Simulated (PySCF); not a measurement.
**UMP2/def2-mTZVPP (density fitting, core potential, max memory mb 1860) run of AuCl (SMILES [Cl][Au])**

Aim: a single-point energy of AuCl. 

Program for the calculation: PySCF 2.14.0.

### 1 The molecule

The species is AuCl (2 atoms), meant as a singlet with charge 0. SMILES: `[Cl][Au]`. Geometry: optimised at r2SCAN50/def2-mTZVPP.

Bond lengths: Cl1–Au2 2.239 Å.

### 2 The energy at UMP2/def2-mTZVPP (density fitting, core potential, max memory mb 1860)

calc.py

```python
from pyscf import gto, scf, mp

system = gto.M(
    atom='''
Cl     1.037237    -0.398255     0.513248
Au    -0.868751     0.286761    -0.441275
''',
    spin=0,
    verbose=4,
    max_memory=1860,
    basis='def2-mtzvpp',
    ecp={'Au': 'def2-svp'},
)

mf = scf.UHF(system)
mf = mf.density_fit()
mf.max_cycle = 100
mf = mf.newton()
mf.kernel()
for _ in range(3):
    mo, _, stable, _ = mf.stability(return_status=True)
    if stable:
        break
    mf.kernel(mf.make_rdm1(mo, mf.mo_occ))

pt = mp.MP2(mf, frozen=5).run()
energy = pt.e_tot
print('E(%s) = %.9f' % ('MP2', energy))
```

Run with:

```console
$ OMP_NUM_THREADS=1 python calc.py
```

The log of the run:

```text
PySCF version 2.14.0

[INPUT] num. atoms = 2
[INPUT] num. electrons = 36
[INPUT] charge = 0
[INPUT] spin (= nelec alpha-beta = 2S) = 0
[INPUT] symmetry False subgroup None
[INPUT] Mole.unit = angstrom
[INPUT] Symbol           X                Y                Z      unit          X                Y                Z       unit  Magmom
[INPUT]  1 Cl     1.037237000000  -0.398255000000   0.513248000000 AA    1.960093856265  -0.752592877739   0.969898153981 Bohr   0.0
[INPUT]  2 Au    -0.868751000000   0.286761000000  -0.441275000000 AA   -1.641701460442   0.541899753206  -0.833888895617 Bohr   0.0

nuclear repulsion = 76.3393130889542
number of shells = 25
number of NR pGTOs = 110
number of NR cGTOs = 63
basis = def2-mtzvpp
ecp = {'Au': 'def2-svp'}

******** <class 'pyscf.soscf.newton_ah.SecondOrderDFUHF'> ********
method = SecondOrderDFUHF
initial guess = minao
damping factor = 0
level_shift factor = 0
DIIS = <class 'pyscf.scf.diis.CDIIS'>
diis_start_cycle = 1
diis_space = 8
diis_damp = 0
SCF conv_tol = 1e-09
SCF conv_tol_grad = None
SCF max_cycles = 100
direct_scf = False
number electrons alpha = 18  beta = 18
******** <class 'pyscf.df.df_jk.DFUHF'> Newton solver flags ********
SCF tol = 1e-09
conv_tol_grad = None
max. SCF cycles = 100
direct_scf = False
max_cycle_inner = 12
max_stepsize = 0.05
ah_start_tol = 1e+09
ah_level_shift = 0
ah_conv_tol = 1e-12
ah_lindep = 1e-14
ah_start_cycle = 1
ah_max_cycle = 40
ah_grad_trust_region = 2.5
kf_interval = 4
kf_trust_region = 5
canonicalization = True
Set conv_tol_grad to 3.16228e-05
******** <class 'pyscf.df.df.DF'> ********
auxbasis = def2-tzvpp-jkfit
[... the frontier-level lines of each cycle are left out ...]
Initial guess E= -594.119699405834  |g|= 1.11623
macro= 0  E= -594.307899744114  delta_E= -0.1882  |g|= 0.115886  3 KF 12 JK
macro= 1  E= -594.318288187262  delta_E= -0.0103884  |g|= 0.0154227  3 KF 9 JK
macro= 2  E= -594.31829973476  delta_E= -1.15475e-05  |g|= 2.04345e-05  3 KF 12 JK
macro= 3  E= -594.31829973476  delta_E= -1.13687e-13  |g|= 6.29493e-06  1 KF 2 JK
Canonicalize SCF orbitals
macro X = 4  E=-594.31829973476  |g|= 6.29493e-06  total 11 KF 40 JK
converged SCF energy = -594.31829973476  <S^2> = 1.3834267e-11  2S+1 = 1
uhf_internal: lowest eigs of H = [0.11357263 0.17008599 0.1700991 ]
<class 'pyscf.soscf.newton_ah.SecondOrderDFUHF'> wavefunction is stable in the internal stability analysis

******** <class 'pyscf.mp.dfump2.DFUMP2'> ********
nocc = (np.int64(13), np.int64(13)), nmo = (58, 58)
frozen orbitals 5
E(DFUMP2) = -594.659160560732  E_corr = -0.340860825972214
E(SCS-DFUMP2) = -594.638653497627  E_corr = -0.320353762867029
E_corr(same-spin) = -0.10232218649957
E_corr(oppo-spin) = -0.238538639472643
E(MP2) = -594.659160561
```

It took 5.7 s on 1 thread of AMD EPYC 7R43 (Zen 3), shared host; peak memory 0.13 GiB.

### 3 Results

Level: UMP2/def2-mTZVPP (density fitting, core potential, max memory mb 1860), 5 core orbitals frozen.

| quantity | value |
| --- | --- |
| total energy | -594.65916 Eh |
| dipole moment (Hartree–Fock density) | 5.70 D |
| HOMO energy (Hartree–Fock orbitals) | -10.79 eV |
| LUMO energy (Hartree–Fock orbitals) | -0.79 eV |
| HOMO–LUMO gap (Hartree–Fock orbitals) | 10.00 eV |
| correlation energy (5 core orbitals frozen) | -340.9 mEh |
